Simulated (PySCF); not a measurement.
# Br2H2MoN2: NMR shieldings, spin-spin couplings, relativistic core levels

Wanted: NMR shieldings, spin-spin couplings, relativistic core levels for Br2H2MoN2 (`[NH]=[Mo](=[NH])([Br])[Br]`).

Computed with PySCF 2.14.0 and routines of our own; the level stands in each step. Atoms count from 0.

## (1) The starting structure

7 atoms, charge 0, multiplicity 1; geometry from: GFN2-xTB.

## (2) Geometry optimisation at PBE0-D3(BJ)/def2-SVP

Job settings and geometry (Å):

```
{"job": {"xc": "PBE0", "basis": "def2-SVP", "d3": "d3bj", "grid": 1, "maxiter": 30, "shake": 0.03, "kind": "geom"}, "charge": 0, "multiplicity": 1}
Mo    -0.223570    -0.073960    -0.188070
N     -0.372020    -0.029380     1.524680
H     -0.245400    -0.032410     2.504500
N      1.413610     0.009110    -0.880840
H      2.301210    -0.021550    -1.087340
Br    -1.398680     1.986480    -0.951010
Br    -1.383290    -1.940310    -0.990460
```

Launch:

```
$ OMP_NUM_THREADS=1 python heavy_run.py task.json out
```

The driver reads the jobs from task.json and runs them one after another.

Standard output:

```text
step   0  E = -5325.89066471  max force = 0.179450
step   1  E = -5325.91408496  max force = 0.019663
step   2  E = -5325.91638197  max force = 0.017926
step   3  E = -5325.91752701  max force = 0.005909
step   4  E = -5325.91782880  max force = 0.005420
step   5  E = -5325.91786115  max force = 0.001894
step   6  E = -5325.91790393  max force = 0.002345
step   7  E = -5325.91793697  max force = 0.003600
step   8  E = -5325.91795556  max force = 0.002303
step   9  E = -5325.91796762  max force = 0.000711
step  10  E = -5325.91797134  max force = 0.000671
step  11  E = -5325.91797241  max force = 0.000660
step  12  E = -5325.91797303  max force = 0.000652
step  13  E = -5325.91797332  max force = 0.000648
step  14  E = -5325.91797354  max force = 0.000648
step  15  E = -5325.91797377  max force = 0.000643
step  16  E = -5325.91797399  max force = 0.000644
step  17  E = -5325.91797423  max force = 0.000639
step  18  E = -5325.91797445  max force = 0.000640
step  19  E = -5325.91797470  max force = 0.000636
step  20  E = -5325.91797494  max force = 0.000636
step  21  E = -5325.91797519  max force = 0.000632
step  22  E = -5325.91797544  max force = 0.000632
step  23  E = -5325.91797569  max force = 0.000629
step  24  E = -5325.91797596  max force = 0.000628
step  25  E = -5325.91797622  max force = 0.000626
step  26  E = -5325.91797649  max force = 0.000624
step  27  E = -5325.91797677  max force = 0.000622
step  28  E = -5325.91797705  max force = 0.000622
step  29  E = -5325.91797733  max force = 0.000619
step  30  E = -5325.91797762  max force = 0.000619
optimisation not converged
```

Run time: 3.8 min. Hardware: 1 thread of AMD EPYC 9R45, shared host; peak memory 0.59 GiB.

The steps of the relaxation:

```csv
step,energy from step 0 (eV),largest force component (eV/Å)
0,0.0000,9.2277
1,-0.6373,1.0111
2,-0.6998,0.9218
3,-0.7310,0.3039
4,-0.7392,0.2787
5,-0.7401,0.0974
6,-0.7412,0.1206
7,-0.7421,0.1851
8,-0.7426,0.1184
9,-0.7430,0.0366
10,-0.7431,0.0345
11,-0.7431,0.0339
12,-0.7431,0.0335
13,-0.7431,0.0333
14,-0.7431,0.0333
15,-0.7431,0.0331
16,-0.7431,0.0331
17,-0.7431,0.0329
18,-0.7431,0.0329
19,-0.7431,0.0327
20,-0.7431,0.0327
21,-0.7432,0.0325
22,-0.7432,0.0325
23,-0.7432,0.0323
24,-0.7432,0.0323
25,-0.7432,0.0322
26,-0.7432,0.0321
27,-0.7432,0.0320
28,-0.7432,0.0320
29,-0.7432,0.0318
30,-0.7432,0.0318
```

Distances of close pairs at the start and the end, largest changes first:

```csv
bond,before (Å),after (Å),change (Å)
N3–H4,0.912,1.019,+0.107
Mo0–Br6,2.339,2.423,+0.084
Mo0–N3,1.780,1.707,-0.073
Mo0–Br5,2.492,2.425,-0.066
N1–H2,0.988,1.020,+0.032
Mo0–N1,1.720,1.711,-0.009
```

The final coordinates are the input of the step that follows.

The optimisation stopped before it met its thresholds, so this geometry is not quite a stationary point, and what follows inherits that.

```csv
at the end point,value
point group (found at 0.08 Å tolerance),C2v
"rotational constants (GHz, main isotopes)","2.023, 0.686, 0.585"
dipole moment (D),3.47
```

## (3) NMR shieldings: PBE0/pcJ-1 Br:dyall-v2z Mo:dyall-v2z, spin–orbit

Job settings and geometry (Å):

```
{"job": {"kind": "hnmr", "xc": "PBE0", "basis": {"default": "pcJ-1", "Br": "dyall-v2z", "Mo": "dyall-v2z"}, "rel": "so"}, "charge": 0, "multiplicity": 1}
Mo    -0.353105     0.024073    -0.289004
N     -0.452682    -0.116908     1.413014
H     -0.051778    -0.207465     2.346599
N      1.289170    -0.020830    -0.752127
H      2.293335    -0.074841    -0.588430
Br    -1.202805     2.204787    -0.925666
Br    -1.430275    -1.910835    -1.272926
```

Level: PBE0/pcJ-1 Br:dyall-v2z Mo:dyall-v2z GIAO NMR shielding, X2C with spin-orbit coupling, screened-nuclear two-electron part, Gaussian nuclei, gas phase.

Standard output:

```text
spin-free SCF
coarse grid: 38024 points
cycle   1  E = -9369.4749690617  dE =  9.930e-01  |g| = 2.582e+00  |ddm| = 2.454e+00
cycle   2  E = -9356.0719009992  dE =  1.340e+01  |g| = 9.119e+00  |ddm| = 7.868e+00
cycle   3  E = -9369.5771729733  dE = -1.351e+01  |g| = 2.844e+00  |ddm| = 5.716e+00
cycle   4  E = -9370.8827481538  dE = -1.306e+00  |g| = 8.174e-01  |ddm| = 1.175e+00
cycle   5  E = -9370.9274227784  dE = -4.467e-02  |g| = 5.288e-01  |ddm| = 4.466e-01
cycle   6  E = -9370.9810320850  dE = -5.361e-02  |g| = 2.101e-01  |ddm| = 3.898e-01
cycle   7  E = -9370.9882257383  dE = -7.194e-03  |g| = 9.053e-02  |ddm| = 1.338e-01
cycle   8  E = -9370.9898797850  dE = -1.654e-03  |g| = 2.520e-02  |ddm| = 6.055e-02
cycle   9  E = -9370.9899952673  dE = -1.155e-04  |g| = 6.292e-03  |ddm| = 1.280e-02
cycle  10  E = -9370.9900034261  dE = -8.159e-06  |g| = 1.172e-03  |ddm| = 4.744e-03
final grid: 73280 points
cycle  11  E = -9370.9902322782  dE =  1.162e-06  |g| = 4.622e-03  |ddm| = 3.128e-03
cycle  12  E = -9370.9901923149  dE =  3.996e-05  |g| = 1.552e-02  |ddm| = 9.525e-03
cycle  13  E = -9370.9902350361  dE = -4.272e-05  |g| = 1.053e-03  |ddm| = 7.896e-03
cycle  14  E = -9370.9902351335  dE = -9.742e-08  |g| = 7.377e-04  |ddm| = 9.758e-04
cycle  15  E = -9370.9902352167  dE = -8.319e-08  |g| = 1.799e-04  |ddm| = 5.817e-04
cycle  16  E = -9370.9902352235  dE = -6.801e-09  |g| = 4.023e-05  |ddm| = 1.230e-04
converged SCF energy = -9370.9902352235
two-component SCF
cycle   1  E = -9370.6399566692  dE = -9.371e+03  |FDS-SDF| = 5.746e+01
cycle   2  E = -9371.4082614242  dE = -7.683e-01  |FDS-SDF| = 2.251e-01
cycle   3  E = -9371.4087832138  dE = -5.218e-04  |FDS-SDF| = 9.036e-03
cycle   4  E = -9371.4088217647  dE = -3.855e-05  |FDS-SDF| = 7.546e-03
cycle   5  E = -9371.4088282418  dE = -6.477e-06  |FDS-SDF| = 5.967e-03
cycle   6  E = -9371.4088378628  dE = -9.621e-06  |FDS-SDF| = 2.319e-03
cycle   7  E = -9371.4088404231  dE = -2.560e-06  |FDS-SDF| = 5.194e-04
cycle   8  E = -9371.4088405760  dE = -1.529e-07  |FDS-SDF| = 3.400e-04
cycle   9  E = -9371.4088406053  dE = -2.932e-08  |FDS-SDF| = 1.903e-04
cycle  10  E = -9371.4088406158  dE = -1.051e-08  |FDS-SDF| = 3.479e-05
converged, E = -9371.4088406158

Field gradients (au) and densities at the nuclei (bohr^-3)
atom        Vxx        Vyy        Vzz        centre      nuclear mean
  0 Mo     0.1698     0.5035    -0.6733      89403.079      87983.124
  1 N      0.1248     0.1572    -0.2819        204.875        204.870
  2 H     -0.1869    -0.1953     0.3821          0.449          0.449
  3 N      0.1236     0.1608    -0.2844        204.873        204.868
  4 H     -0.1880    -0.1968     0.3848          0.449          0.449
  5 Br    -0.8423    -2.3755     3.2178      40817.228      40757.476
  6 Br    -0.8397    -2.3723     3.2120      40817.228      40757.476
without picture change
  0 Mo                          -0.6864                    173385.106
  5 Br                           3.3220                     66240.432
  6 Br                           3.3159                     66240.432

Core orbital energies (eV)
atom   shell        mean    spread
  0 Mo 1s       -19874.822   0.000
  0 Mo 2s        -2830.096   0.000
  0 Mo 3s         -493.631   0.000
  0 Mo 4s          -72.298   0.000
  0 Mo 2p1/2     -2601.365   0.000
  0 Mo 2p3/2     -2495.046   0.007
  0 Mo 3p1/2      -406.300   0.000
  0 Mo 3p3/2      -388.540   0.036
  0 Mo 4p1/2       -46.841   0.000
  0 Mo 4p3/2       -44.292   0.280
  0 Mo 3d3/2      -234.427   0.037
  0 Mo 3d5/2      -231.131   0.050
  5 Br 1s       -13364.592   0.000
  5 Br 2s        -1753.926   0.000
  5 Br 3s         -246.933   0.000
  5 Br 4s          -22.160   0.000
  5 Br 2p1/2     -1577.546   0.000
  5 Br 2p3/2     -1530.195   0.029
  5 Br 3p1/2      -185.226   0.000
  5 Br 3p3/2      -178.287   0.111
  5 Br 3d3/2       -71.295   0.127
  5 Br 3d5/2       -70.214   0.169
  6 Br 1s       -13364.597   0.000
  6 Br 2s        -1753.932   0.000
  6 Br 3s         -246.939   0.000
  6 Br 4s          -22.171   0.000
  6 Br 2p1/2     -1577.552   0.000
  6 Br 2p3/2     -1530.201   0.029
  6 Br 3p1/2      -185.232   0.000
  6 Br 3p3/2      -178.294   0.112
  6 Br 3d3/2       -71.301   0.127
  6 Br 3d5/2       -70.221   0.169

vertical triplet (scalar unrestricted SCF): 3.198 eV

Shielding tensors (ppm)
atom      isotropic    diamagn.    paramagn.     s11        s22        s33       span
  0 Mo     -476.36     3775.49    -4251.86   -1241.54    -457.42     269.87    1511.42
  1 N      -216.71      324.36     -541.07    -564.70    -133.62      48.19     612.89
  2 H        19.72       31.05      -11.33       7.41      23.59      28.16      20.75
  3 N      -214.25      324.52     -538.77    -554.97    -134.31      46.53     601.49
  4 H        20.03       31.12      -11.09       8.25      23.65      28.19      19.94
  5 Br     2327.90     2983.84     -655.93    1376.29    2600.25    3007.16    1630.87
  6 Br     2318.59     2983.80     -665.21    1368.79    2592.03    2994.96    1626.17
```

It took 6.3 min on 1 thread of AMD EPYC 9R45, shared host; peak memory 2.3 GiB.

In short:

```csv
quantity,value
energy from spin-orbit coupling,-0.4186 Eh
```

## (4) Spin-spin couplings: PBE0/pcJ-1 Br:dyall-v2z Mo:dyall-v2z, spin–orbit

Job settings and geometry (Å):

```
{"job": {"kind": "hj", "xc": "PBE0", "basis": {"default": "pcJ-1", "Br": "dyall-v2z", "Mo": "dyall-v2z"}, "rel": "so", "atoms": [0]}, "charge": 0, "multiplicity": 1}
Mo    -0.353105     0.024073    -0.289004
N     -0.452682    -0.116908     1.413014
H     -0.051778    -0.207465     2.346599
N      1.289170    -0.020830    -0.752127
H      2.293335    -0.074841    -0.588430
Br    -1.202805     2.204787    -0.925666
Br    -1.430275    -1.910835    -1.272926
```

Level: PBE0/pcJ-1 Br:dyall-v2z Mo:dyall-v2z indirect spin-spin coupling, X2C with spin-orbit coupling, screened-nuclear two-electron part, Gaussian nuclei, gas phase.

Standard output:

```text
spin-free SCF
coarse grid: 38024 points
cycle   1  E = -9369.4749690617  dE =  9.930e-01  |g| = 2.582e+00  |ddm| = 2.454e+00
cycle   2  E = -9356.0719009992  dE =  1.340e+01  |g| = 9.119e+00  |ddm| = 7.868e+00
cycle   3  E = -9369.5771729733  dE = -1.351e+01  |g| = 2.844e+00  |ddm| = 5.716e+00
cycle   4  E = -9370.8827481538  dE = -1.306e+00  |g| = 8.174e-01  |ddm| = 1.175e+00
cycle   5  E = -9370.9274227784  dE = -4.467e-02  |g| = 5.288e-01  |ddm| = 4.466e-01
cycle   6  E = -9370.9810320850  dE = -5.361e-02  |g| = 2.101e-01  |ddm| = 3.898e-01
cycle   7  E = -9370.9882257383  dE = -7.194e-03  |g| = 9.053e-02  |ddm| = 1.338e-01
cycle   8  E = -9370.9898797850  dE = -1.654e-03  |g| = 2.520e-02  |ddm| = 6.055e-02
cycle   9  E = -9370.9899952673  dE = -1.155e-04  |g| = 6.292e-03  |ddm| = 1.280e-02
cycle  10  E = -9370.9900034261  dE = -8.159e-06  |g| = 1.172e-03  |ddm| = 4.744e-03
final grid: 73280 points
cycle  11  E = -9370.9902322782  dE =  1.162e-06  |g| = 4.622e-03  |ddm| = 3.128e-03
cycle  12  E = -9370.9901923149  dE =  3.996e-05  |g| = 1.552e-02  |ddm| = 9.525e-03
cycle  13  E = -9370.9902350361  dE = -4.272e-05  |g| = 1.053e-03  |ddm| = 7.896e-03
cycle  14  E = -9370.9902351335  dE = -9.742e-08  |g| = 7.377e-04  |ddm| = 9.758e-04
cycle  15  E = -9370.9902352167  dE = -8.319e-08  |g| = 1.799e-04  |ddm| = 5.817e-04
cycle  16  E = -9370.9902352235  dE = -6.801e-09  |g| = 4.023e-05  |ddm| = 1.230e-04
converged SCF energy = -9370.9902352235
two-component SCF
cycle   1  E = -9370.6399566692  dE = -9.371e+03  |FDS-SDF| = 5.746e+01
cycle   2  E = -9371.4082614242  dE = -7.683e-01  |FDS-SDF| = 2.251e-01
cycle   3  E = -9371.4087832138  dE = -5.218e-04  |FDS-SDF| = 9.036e-03
cycle   4  E = -9371.4088217647  dE = -3.855e-05  |FDS-SDF| = 7.546e-03
cycle   5  E = -9371.4088282418  dE = -6.477e-06  |FDS-SDF| = 5.967e-03
cycle   6  E = -9371.4088378628  dE = -9.621e-06  |FDS-SDF| = 2.319e-03
cycle   7  E = -9371.4088404231  dE = -2.560e-06  |FDS-SDF| = 5.194e-04
cycle   8  E = -9371.4088405760  dE = -1.529e-07  |FDS-SDF| = 3.400e-04
cycle   9  E = -9371.4088406053  dE = -2.932e-08  |FDS-SDF| = 1.903e-04
cycle  10  E = -9371.4088406158  dE = -1.051e-08  |FDS-SDF| = 3.479e-05
converged, E = -9371.4088406158

Indirect spin-spin couplings
  i        j     bonds      J/Hz   K/1e19 T2/J   anisotropy/Hz
  0  95Mo   1  15N    1       67.70      849.02        45.7
  0  95Mo   2   1H    2      -34.41       43.76       -13.0
  0  95Mo   3  15N    1       68.85      863.44        45.6
  0  95Mo   4   1H    2      -35.90       45.64       -12.6
  0  95Mo   5  79Br   1       82.59     -417.70      -449.2
  0  95Mo   6  79Br   1       81.72     -413.31      -447.8
```

Wall time 4.7 min (1 thread of AMD EPYC 9R45, shared host); peak memory 1.6 GiB.

Key values:

```csv
quantity,value
energy from spin-orbit coupling,-0.4186 Eh
```

## (5) Relativistic core levels: PBE0/pcJ-1 Br:dyall-v2z Mo:dyall-v2z, spin–orbit

Job settings and geometry (Å):

```
{"job": {"kind": "hxps", "xc": "PBE0", "basis": {"default": "pcJ-1", "Br": "dyall-v2z", "Mo": "dyall-v2z"}, "rel": "so", "holes": [[0, "3d"]]}, "charge": 0, "multiplicity": 1}
Mo    -0.353105     0.024073    -0.289004
N     -0.452682    -0.116908     1.413014
H     -0.051778    -0.207465     2.346599
N      1.289170    -0.020830    -0.752127
H      2.293335    -0.074841    -0.588430
Br    -1.202805     2.204787    -0.925666
Br    -1.430275    -1.910835    -1.272926
```

Method: PBE0/pcJ-1 Br:dyall-v2z Mo:dyall-v2z core ionisation, delta-SCF with one localised hole, X2C with spin-orbit coupling, screened-nuclear two-electron part, Gaussian nuclei, gas phase.

Standard output:

```text
spin-free SCF
coarse grid: 38024 points
cycle   1  E = -9369.4749690617  dE =  9.930e-01  |g| = 2.582e+00  |ddm| = 2.454e+00
cycle   2  E = -9356.0719009992  dE =  1.340e+01  |g| = 9.119e+00  |ddm| = 7.868e+00
cycle   3  E = -9369.5771729733  dE = -1.351e+01  |g| = 2.844e+00  |ddm| = 5.716e+00
cycle   4  E = -9370.8827481538  dE = -1.306e+00  |g| = 8.174e-01  |ddm| = 1.175e+00
cycle   5  E = -9370.9274227784  dE = -4.467e-02  |g| = 5.288e-01  |ddm| = 4.466e-01
cycle   6  E = -9370.9810320850  dE = -5.361e-02  |g| = 2.101e-01  |ddm| = 3.898e-01
cycle   7  E = -9370.9882257383  dE = -7.194e-03  |g| = 9.053e-02  |ddm| = 1.338e-01
cycle   8  E = -9370.9898797850  dE = -1.654e-03  |g| = 2.520e-02  |ddm| = 6.055e-02
cycle   9  E = -9370.9899952673  dE = -1.155e-04  |g| = 6.292e-03  |ddm| = 1.280e-02
cycle  10  E = -9370.9900034261  dE = -8.159e-06  |g| = 1.172e-03  |ddm| = 4.744e-03
final grid: 73280 points
cycle  11  E = -9370.9902322782  dE =  1.162e-06  |g| = 4.622e-03  |ddm| = 3.128e-03
cycle  12  E = -9370.9901923149  dE =  3.996e-05  |g| = 1.552e-02  |ddm| = 9.525e-03
cycle  13  E = -9370.9902350361  dE = -4.272e-05  |g| = 1.053e-03  |ddm| = 7.896e-03
cycle  14  E = -9370.9902351335  dE = -9.742e-08  |g| = 7.377e-04  |ddm| = 9.758e-04
cycle  15  E = -9370.9902352167  dE = -8.319e-08  |g| = 1.799e-04  |ddm| = 5.817e-04
cycle  16  E = -9370.9902352235  dE = -6.801e-09  |g| = 4.023e-05  |ddm| = 1.230e-04
converged SCF energy = -9370.9902352235
two-component SCF
cycle   1  E = -9370.6399566692  dE = -9.371e+03  |FDS-SDF| = 5.746e+01
cycle   2  E = -9371.4082614242  dE = -7.683e-01  |FDS-SDF| = 2.251e-01
cycle   3  E = -9371.4087832138  dE = -5.218e-04  |FDS-SDF| = 9.036e-03
cycle   4  E = -9371.4088217647  dE = -3.855e-05  |FDS-SDF| = 7.546e-03
cycle   5  E = -9371.4088282418  dE = -6.477e-06  |FDS-SDF| = 5.967e-03
cycle   6  E = -9371.4088378628  dE = -9.621e-06  |FDS-SDF| = 2.319e-03
cycle   7  E = -9371.4088404231  dE = -2.560e-06  |FDS-SDF| = 5.194e-04
cycle   8  E = -9371.4088405760  dE = -1.529e-07  |FDS-SDF| = 3.400e-04
cycle   9  E = -9371.4088406053  dE = -2.932e-08  |FDS-SDF| = 1.903e-04
cycle  10  E = -9371.4088406158  dE = -1.051e-08  |FDS-SDF| = 3.479e-05
converged, E = -9371.4088406158

Field gradients (au) and densities at the nuclei (bohr^-3)
atom        Vxx        Vyy        Vzz        centre      nuclear mean
  0 Mo     0.1698     0.5035    -0.6733      89403.079      87983.124
  1 N      0.1248     0.1572    -0.2819        204.875        204.870
  2 H     -0.1869    -0.1953     0.3821          0.449          0.449
  3 N      0.1236     0.1608    -0.2844        204.873        204.868
  4 H     -0.1880    -0.1968     0.3848          0.449          0.449
  5 Br    -0.8423    -2.3755     3.2178      40817.228      40757.476
  6 Br    -0.8397    -2.3723     3.2120      40817.228      40757.476
without picture change
  0 Mo                          -0.6864                    173385.106
  5 Br                           3.3220                     66240.432
  6 Br                           3.3159                     66240.432

Core orbital energies (eV)
atom   shell        mean    spread
  0 Mo 1s       -19874.822   0.000
  0 Mo 2s        -2830.096   0.000
  0 Mo 3s         -493.631   0.000
  0 Mo 4s          -72.298   0.000
  0 Mo 2p1/2     -2601.365   0.000
  0 Mo 2p3/2     -2495.046   0.007
  0 Mo 3p1/2      -406.300   0.000
  0 Mo 3p3/2      -388.540   0.036
  0 Mo 4p1/2       -46.841   0.000
  0 Mo 4p3/2       -44.292   0.280
  0 Mo 3d3/2      -234.427   0.037
  0 Mo 3d5/2      -231.131   0.050
  5 Br 1s       -13364.592   0.000
  5 Br 2s        -1753.926   0.000
  5 Br 3s         -246.933   0.000
  5 Br 4s          -22.160   0.000
  5 Br 2p1/2     -1577.546   0.000
  5 Br 2p3/2     -1530.195   0.029
  5 Br 3p1/2      -185.226   0.000
  5 Br 3p3/2      -178.287   0.111
  5 Br 3d3/2       -71.295   0.127
  5 Br 3d5/2       -70.214   0.169
  6 Br 1s       -13364.597   0.000
  6 Br 2s        -1753.932   0.000
  6 Br 3s         -246.939   0.000
  6 Br 4s          -22.171   0.000
  6 Br 2p1/2     -1577.552   0.000
  6 Br 2p3/2     -1530.201   0.029
  6 Br 3p1/2      -185.232   0.000
  6 Br 3p3/2      -178.294   0.112
  6 Br 3d3/2       -71.301   0.127
  6 Br 3d5/2       -70.221   0.169

hole in 3d5/2 of atom 0
cycle   1  E = -9362.1085125103  dE = -9.362e+03  |FDS-SDF| = 3.228e+00
cycle   2  E = -9358.6836498122  dE =  3.425e+00  |FDS-SDF| = 5.832e+00
cycle   3  E = -9361.9376997506  dE = -3.254e+00  |FDS-SDF| = 1.946e+00
cycle   4  E = -9362.6278775857  dE = -6.902e-01  |FDS-SDF| = 5.934e-01
cycle   5  E = -9362.6632033773  dE = -3.533e-02  |FDS-SDF| = 3.427e-01
cycle   6  E = -9362.6892826063  dE = -2.608e-02  |FDS-SDF| = 7.385e-02
cycle   7  E = -9362.6899322387  dE = -6.496e-04  |FDS-SDF| = 2.830e-02
cycle   8  E = -9362.6900567308  dE = -1.245e-04  |FDS-SDF| = 1.409e-02
cycle   9  E = -9362.6901074349  dE = -5.070e-05  |FDS-SDF| = 5.380e-03
cycle  10  E = -9362.6901347740  dE = -2.734e-05  |FDS-SDF| = 3.265e-03
cycle  11  E = -9362.6901671484  dE = -3.237e-05  |FDS-SDF| = 2.048e-03
cycle  12  E = -9362.6901849272  dE = -1.778e-05  |FDS-SDF| = 1.435e-03
cycle  13  E = -9362.6901934127  dE = -8.485e-06  |FDS-SDF| = 1.055e-03
cycle  14  E = -9362.6901999395  dE = -6.527e-06  |FDS-SDF| = 4.752e-04
cycle  15  E = -9362.6902005468  dE = -6.074e-07  |FDS-SDF| = 3.557e-04
cycle  16  E = -9362.6902007638  dE = -2.170e-07  |FDS-SDF| = 2.739e-04
cycle  17  E = -9362.6902008896  dE = -1.258e-07  |FDS-SDF| = 2.575e-04
cycle  18  E = -9362.6902009107  dE = -2.106e-08  |FDS-SDF| = 2.646e-04
converged, E = -9362.6902009107

Core binding energies (eV)
atom   line    delta-SCF   -orbital   splitting
  0 Mo 3d5/2     237.259     231.13     3.296
```

It took 4.6 min on 1 thread of AMD EPYC 9R45, shared host; peak memory 1.9 GiB.

In short:

```csv
quantity,value
energy from spin-orbit coupling,-0.4186 Eh
```

[end of part 1 of 2]
